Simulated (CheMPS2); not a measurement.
# A workflow on C2H2BF (SMILES BC#CF), part 2 of 3

CheMPS2 1.8.12. The steps go on from the part before.

## (3) The doublet cation: a single-point energy at DMRG-CASCI(10 orbitals)/6-31G (ground state) (run 3)

File prepare.py:

```python
from pyscf import ao2mo, gto, mcscf, mp, scf
from pyscf.tools import fcidump

geom = """
B     -0.669210     0.909060    -0.319840
C      0.183020    -0.243230     0.103110
C      0.868500    -1.182820     0.419690
F      1.603340    -2.179660     0.763950
H     -1.062220     0.948860    -1.419190
H     -0.923420     1.747790     0.452280
"""
mol = gto.M(
    atom=geom,
    basis="6-31g",
    charge=1,
    spin=1,
    verbose=4,
    max_memory=2000,
)
print("nao                            = %d" % (mol.nao))
mf = scf.ROHF(mol)
mf.conv_tol = 1e-10
mf.max_cycle = 200
mf.kernel()
if not mf.converged:
    mf = mf.newton().run(mf.mo_coeff, mf.mo_occ)
print("E(HF)                          = %.10f" % (mf.e_tot))
# rotate to MP2 natural orbitals
occ_no, mo = mcscf.addons.make_natural_orbitals(mp.MP2(mf.to_uhf(), frozen=4).run())
mf.mo_coeff = mo
# FCIDUMP for the DMRG program
cas = mcscf.CASCI(mf, 10, 9)
h1, ecore = cas.get_h1eff()
fcidump.from_integrals("FCIDUMP", h1, cas.get_h2eff(), 10, 9, nuc=ecore, ms=1)
# FCI check
ci = mcscf.CASCI(mf, 10, (5, 4))
ci.fix_spin_(ss=0.75)
ci.fcisolver.conv_tol = 1e-10
ci.fcisolver.max_cycle = 200
ci.kernel()
print(f"E(FCI)                         = {ci.e_tot:.10f}")
```

File chemps2.input:

```
FCIDUMP = FCIDUMP
GROUP = 0
MULTIPLICITY = 2
NELECTRONS = 9
IRREP = 0
EXCITATION = 0
SWEEP_STATES = 12, 25, 50, 100, 100
SWEEP_ENERGY_CONV = 1e-05, 1e-05, 1e-05, 1e-05, 1e-07
SWEEP_MAX_SWEEPS = 2, 3, 4, 4, 6
SWEEP_NOISE_PREFAC = 0.5, 0.05, 0.05, 0.005, 0.0
SWEEP_DVDSON_RTOL = 3e-04, 3e-04, 3e-04, 3e-04, 3e-05
NOCC = 0
NACT = 10
NVIR = 0
MOLCAS_FIEDLER = TRUE
PRINT_CORR = TRUE
TMP_FOLDER = .
```

On the command line:

```bash
python prepare.py && chemps2 --file=chemps2.input
```

Standard output:

```text
$ python prepare.py

[INPUT] verbose = 4
[INPUT] num. atoms = 6
[INPUT] num. electrons = 27
[INPUT] charge = 1
[INPUT] spin (= nelec alpha-beta = 2S) = 1
[INPUT] symmetry False subgroup None
[INPUT] Mole.unit = angstrom
[INPUT] Symbol           X                Y                Z      unit          X                Y                Z       unit  Magmom
[INPUT]  1 B     -0.669210000000   0.909060000000  -0.319840000000 AA   -1.264623619820   1.717874430797  -0.604410003681 Bohr   0.0
[INPUT]  2 C      0.183020000000  -0.243230000000   0.103110000000 AA    0.345857675318  -0.459638085278   0.194849660704 Bohr   0.0
[INPUT]  3 C      0.868500000000  -1.182820000000   0.419690000000 AA    1.641227139185  -2.235205854658   0.793099157219 Bohr   0.0
[INPUT]  4 F      1.603340000000  -2.179660000000   0.763950000000 AA    3.029873484560  -4.118960444669   1.443656272861 Bohr   0.0
[INPUT]  5 H     -1.062220000000   0.948860000000  -1.419190000000 AA   -2.007304884035   1.793085530555  -2.681880418721 Bohr   0.0
[INPUT]  6 H     -0.923420000000   1.747790000000   0.452280000000 AA   -1.745010897946   3.302844423254   0.854685331618 Bohr   0.0

nuclear repulsion = 83.4323810911682
number of shells = 24
number of NR pGTOs = 96
number of NR cGTOs = 40
basis = 6-31g
ecp = {}
CPU time:         0.35
nao                            = 40

******** <class 'pyscf.scf.rohf.ROHF'> ********
method = ROHF
initial guess = minao
damping factor = 0
level_shift factor = 0
DIIS = <class 'pyscf.scf.diis.CDIIS'>
diis_start_cycle = 1
diis_space = 8
diis_damp = 0
SCF conv_tol = 1e-10
SCF conv_tol_grad = None
SCF max_cycles = 200
direct_scf = True
direct_scf_tol = 1e-13
chkfile to save SCF result = tmpxu702nx7
max_memory 2000 MB (current use 105 MB)
num. doubly occ = 13  num. singly occ = 1
Set gradient conv threshold to 1e-05
init E= -201.552743425573
  HOMO = -0.249838460040106  LUMO = -0.0154316975303295  gap/eV = 6.37853
cycle= 1 E= -200.328602599761  delta_E= 1.22  |g|= 0.607  |ddm|= 1.76
  HOMO = -0.646788547803401  LUMO = -0.266873024999449  gap/eV = 10.33803
cycle= 2 E= -200.430616085541  delta_E= -0.102  |g|= 0.355  |ddm|= 0.684
  HOMO = -0.544501537832508  LUMO = -0.207959086874816  gap/eV = 9.15779
cycle= 3 E= -200.473345369479  delta_E= -0.0427  |g|= 0.0997  |ddm|= 0.321
  HOMO = -0.537494896273642  LUMO = -0.184591446676049  gap/eV = 9.60299
cycle= 4 E= -200.478811724504  delta_E= -0.00547  |g|= 0.0321  |ddm|= 0.106
  HOMO = -0.545625294604621  LUMO = -0.186264390407216  gap/eV = 9.77871
cycle= 5 E= -200.479683836736  delta_E= -0.000872  |g|= 0.0087  |ddm|= 0.055
  HOMO = -0.544265397667825  LUMO = -0.186585792904791  gap/eV = 9.73296
cycle= 6 E= -200.479744926211  delta_E= -6.11e-05  |g|= 0.00303  |ddm|= 0.0158
  HOMO = -0.544549418359153  LUMO = -0.186244401990071  gap/eV = 9.74998
cycle= 7 E= -200.47975106185  delta_E= -6.14e-06  |g|= 0.000822  |ddm|= 0.00636
  HOMO = -0.544395937550418  LUMO = -0.186176164728383  gap/eV = 9.74766
cycle= 8 E= -200.479751407267  delta_E= -3.45e-07  |g|= 0.000482  |ddm|= 0.00098
  HOMO = -0.544439837075211  LUMO = -0.186210104095117  gap/eV = 9.74793
cycle= 9 E= -200.479751519078  delta_E= -1.12e-07  |g|= 0.000135  |ddm|= 0.000524
  HOMO = -0.544457232486625  LUMO = -0.186198636613403  gap/eV = 9.74871
cycle= 10 E= -200.479751546002  delta_E= -2.69e-08  |g|= 6.78e-05  |ddm|= 0.000277
  HOMO = -0.544448763586094  LUMO = -0.186199207477243  gap/eV = 9.74847
cycle= 11 E= -200.479751555655  delta_E= -9.65e-09  |g|= 3.42e-05  |ddm|= 0.000176
  HOMO = -0.544452027537509  LUMO = -0.186197878774369  gap/eV = 9.74859
cycle= 12 E= -200.479751558572  delta_E= -2.92e-09  |g|= 1.09e-05  |ddm|= 0.000123
  HOMO = -0.544450357336116  LUMO = -0.186196881502125  gap/eV = 9.74857
cycle= 13 E= -200.479751558739  delta_E= -1.68e-10  |g|= 1.37e-06  |ddm|= 3.09e-05
  HOMO = -0.544450378413755  LUMO = -0.186196938576324  gap/eV = 9.74857
cycle= 14 E= -200.479751558742  delta_E= -2.84e-12  |g|= 5.01e-07  |ddm|= 4.1e-06
  HOMO = -0.544450341116561  LUMO = -0.186196970333266  gap/eV = 9.74857
Extra cycle  E= -200.479751558742  delta_E= -1.14e-13  |g|= 2.65e-07  |ddm|= 6.91e-07
converged SCF energy = -200.479751558742
E(HF)                          = -200.4797515587

******** <class 'pyscf.mp.ump2.UMP2'> ********
nocc = (np.int64(10), np.int64(9)), nmo = (36, 36)
frozen orbitals 4
max_memory 2000 MB (current use 126 MB)
E(UMP2) = -200.796314919614  E_corr = -0.316563360871804
E(SCS-UMP2) = -200.790808981857  E_corr = -0.31105742311451
E_corr(same-spin) = -0.079406088382679
E_corr(oppo-spin) = -0.237157272489125

******** <class 'pyscf.mcscf.casci.CASCI'> ********
CAS (5e+4e, 10o), ncore = 9, nvir = 21
natorb = False
canonicalization = True
sorting_mo_energy = False
max_memory 2000 MB (current use 129 MB)
******** <class 'pyscf.fci.addons.SpinPenaltyFCISolver'> ********
max. cycles = 200
conv_tol = 1e-10
davidson only = True
linear dependence = 1e-12
level shift = 0.001
max iter space = 12
max_memory 2000 MB
nroots = 1
pspace_size = 400
spin = None
Density matrix diagonal elements [1.99207024 1.97420322 1.96779141 1.93786512 0.99943778 0.05942239
 0.03389722 0.02674888 0.00561798 0.00294577]
CASCI converged
CASCI E = -200.582122922226  E(CI) = -22.6922125923789  S^2 = 0.7500000
E(FCI)                         = -200.5821229222

$ chemps2 --file=chemps2.input

Running chemps2 version 1.8.12 () with the following options:

   FCIDUMP            = FCIDUMP
   GROUP              = c1
   MULTIPLICITY       = 2
   NELECTRONS         = 9
   IRREP              = A
   EXCITATION         = 0
[... 45 lines left out ...]
***     Minimum energy           = -199.992279105207
***     Maximum discarded weight = 0
[... 20 lines left out ...]
***     Minimum energy           = -200.006294506679
***     Maximum discarded weight = 2.79845404800425e-05
[... 6 lines left out ...]
***     Minimum energy           = -200.013037038331
***     Maximum discarded weight = 5.46404567566871e-05
[... 5 lines left out ...]
***     Minimum energy           = -200.506531209886
***     Maximum discarded weight = 8.9847857571695e-05
[... 7 lines left out ...]
***     Maximum discarded weight during the last sweep     = 8.9847857571695e-05
[... 5 lines left out ...]
***     Minimum energy           = -200.577831015464
***     Maximum discarded weight = 5.60239428379599e-07
[... 5 lines left out ...]
***     Minimum energy           = -200.581594824461
***     Maximum discarded weight = 0.000115739631188902
[... 6 lines left out ...]
***     Minimum energy           = -200.581819075647
***     Maximum discarded weight = 0.000121130172746669
[... 5 lines left out ...]
***     Minimum energy           = -200.581889980359
***     Maximum discarded weight = 0.000121102806885809
[... 6 lines left out ...]
***     Minimum energy           = -200.581939158676
***     Maximum discarded weight = 0.00012063885884435
[... 5 lines left out ...]
***     Minimum energy           = -200.581940955755
***     Maximum discarded weight = 0.00012070083186625
[... 7 lines left out ...]
***     Maximum discarded weight during the last sweep     = 0.00012070083186625
[... 5 lines left out ...]
***     Minimum energy           = -200.582016848628
***     Maximum discarded weight = 2.37104792879205e-06
[... 5 lines left out ...]
***     Minimum energy           = -200.582090458737
***     Maximum discarded weight = 4.73998817546949e-06
[... 6 lines left out ...]
***     Minimum energy           = -200.582104993268
***     Maximum discarded weight = 5.31273708199999e-06
[... 5 lines left out ...]
***     Minimum energy           = -200.582107072846
***     Maximum discarded weight = 5.31553405410629e-06
[... 7 lines left out ...]
***     Maximum discarded weight during the last sweep     = 5.31553405410629e-06
[... 5 lines left out ...]
***     Minimum energy           = -200.582118329884
***     Maximum discarded weight = 7.16811373706065e-08
[... 5 lines left out ...]
***     Minimum energy           = -200.582122551294
***     Maximum discarded weight = 1.92967091186555e-07
[... 6 lines left out ...]
***     Minimum energy           = -200.58212279862
***     Maximum discarded weight = 2.02526756856393e-07
[... 5 lines left out ...]
***     Minimum energy           = -200.582122847567
***     Maximum discarded weight = 2.02541379306425e-07
[... 7 lines left out ...]
***     Maximum discarded weight during the last sweep     = 2.02541379306425e-07
[... 5 lines left out ...]
***     Minimum energy           = -200.582122852619
***     Maximum discarded weight = 2.04932591623645e-07
[... 5 lines left out ...]
***     Minimum energy           = -200.582122852844
***     Maximum discarded weight = 2.0504181130387e-07
[... 7 lines left out ...]
***     Maximum discarded weight during the last sweep     = 2.0504181130387e-07
******************************************************************
********************************************
***  2-RDM and Correlations calculation  ***
********************************************
   N(N-1)                     = 72
   Double trace of DMRG 2-RDM = 72.0000000000001
   Econst + 0.5 * trace(2DM-A * Ham) = -200.582122037631
   NOON of irrep A = [ 1.99257007196968 , 1.98071341713945 , 1.96781067498532 , 1.93872065516728 , 0.994583828041223 , 0.060556153686942 , 0.0338189171078959 , 0.02508804072353 , 0.00518180809948768 , 0.000956433079219123 ].
   Single-orbital entropies (Hamiltonian index order is used!) = [ 0.0457920734715058 , 0.131838622801148 , 0.137681882788626 , 0.206038034492384 , 0.823214879592926 , 0.201548943885621 , 0.14555255973028 , 0.139348406272829 , 0.0347646166259144 , 0.0219267799929135 ].
   Idistance(0) = 1.11040858280261
   Idistance(1) = 2.70690627829028
   Idistance(2) = 10.48780649143
***************************************************
***  Timing information 2-RDM and Correlations  ***
***************************************************
***     Elapsed wall time        = 0.097429 seconds
***************************************************
--------------------------------------------------------
Spin correlation function = 4 * ( < S_i^z S_j^z > - < S_i^z > * < S_j^z > )
Hamiltonian index order is used!

   Columns 1 to 8

    0.004939   -0.000236   -0.000435   -0.000796   -0.000771    0.000273   -0.002003    0.000113
   -0.000236    0.020100   -0.002579   -0.000003    0.000040   -0.000184    0.002038   -0.006509
   -0.000435   -0.002579    0.015020   -0.000311   -0.000140   -0.000396   -0.011383    0.000812
[... 6 lines of this table left out ...]
    0.000027    0.000064    0.000089   -0.001183   -0.000007   -0.001503   -0.000162   -0.000142

   Columns 9 to 10

   -0.001003    0.000027
    0.000106    0.000064
   -0.001580    0.000089
[... 6 lines of this table left out ...]
   -0.000010    0.002781

--------------------------------------------------------
Spin-flip correlation function = < S_i^+ S_j^- > + < S_i^- S_j^+ >
Hamiltonian index order is used!

   Columns 1 to 8

    0.004939   -0.000236   -0.000435   -0.000796   -0.000771    0.000273   -0.002003    0.000113
   -0.000236    0.020100   -0.002579   -0.000003    0.000040   -0.000184    0.002038   -0.006509
   -0.000435   -0.002579    0.015020   -0.000311   -0.000140   -0.000396   -0.011383    0.000812
[... 6 lines of this table left out ...]
    0.000027    0.000064    0.000089   -0.001183   -0.000007   -0.001503   -0.000162   -0.000142

   Columns 9 to 10

   -0.001003    0.000027
    0.000106    0.000064
   -0.001580    0.000089
[... 6 lines of this table left out ...]
   -0.000010    0.002781

--------------------------------------------------------
Density correlation function = < n_i n_j > - < n_i > * < n_j >
Hamiltonian index order is used!

   Columns 1 to 8

    0.010856    0.000416    0.000804    0.002124    0.000536   -0.003768   -0.003949   -0.002386
    0.000416    0.030826    0.011454    0.000766   -0.015083   -0.000429   -0.012423   -0.014451
    0.000804    0.011454    0.048359    0.001517   -0.005233   -0.001253   -0.045190   -0.006692
[... 6 lines of this table left out ...]
   -0.000234   -0.000474   -0.000506   -0.004222   -0.000187    0.001337    0.000511    0.000565

   Columns 9 to 10

   -0.004399   -0.000234
   -0.000603   -0.000474
   -0.003261   -0.000506
[... 6 lines of this table left out ...]
    0.000109    0.003101

--------------------------------------------------------
Singlet diradical correlation function = < d_i,up d_j,down > + < d_i,down d_j,up > - < d_i,up > * < d_j,down > - < d_i,down > * < d_j,up >
Hamiltonian index order is used!

   Columns 1 to 8

   -0.000012    0.000327    0.000621    0.001406   -0.000160    0.000810    0.002494    0.000504
    0.000327   -0.000202    0.006917    0.000390   -0.006112    0.000290    0.004540    0.006690
    0.000621    0.006917   -0.000113    0.000890   -0.003024    0.000732    0.012105    0.002707
[... 6 lines of this table left out ...]
    0.000058    0.000156    0.000176    0.001205   -0.000188    0.001480    0.000318    0.000346

   Columns 9 to 10

    0.001299    0.000058
    0.000228    0.000156
    0.001607    0.000176
[... 6 lines of this table left out ...]
    0.000058   -0.000004

--------------------------------------------------------
Two-orbital mutual information = 0.5 * ( s1(i) + s1(j) - s2(i,j) ) * ( 1 - delta(i,j) )
Hamiltonian index order is used!

   Columns 1 to 8

    0           0.000373    0.001414    0.003843    0.001046    0.004608    0.006907    0.002860
    0.000373    0           0.021501    0.000311    0.043607    0.000147    0.021067    0.025212
    0.001414    0.021501    0           0.001091    0.008696    0.000755    0.079089    0.008183
[... 6 lines of this table left out ...]
    0.000174    0.000408    0.000450    0.005597    0.000250    0.006432    0.000491    0.000525

   Columns 9 to 10

    0.008208    0.000174
    0.000450    0.000408
    0.004891    0.000450
[... 4 lines of this table left out ...]
    0.000780    0.000525
    0           0.000114
    0.000114    0

--------------------------------------------------------
```

It took 5.3 s on 1 thread of Intel Xeon 6975P-C (Granite Rapids), shared host; peak memory 0.13 GiB.

(Part 2 of 3 ends here.)
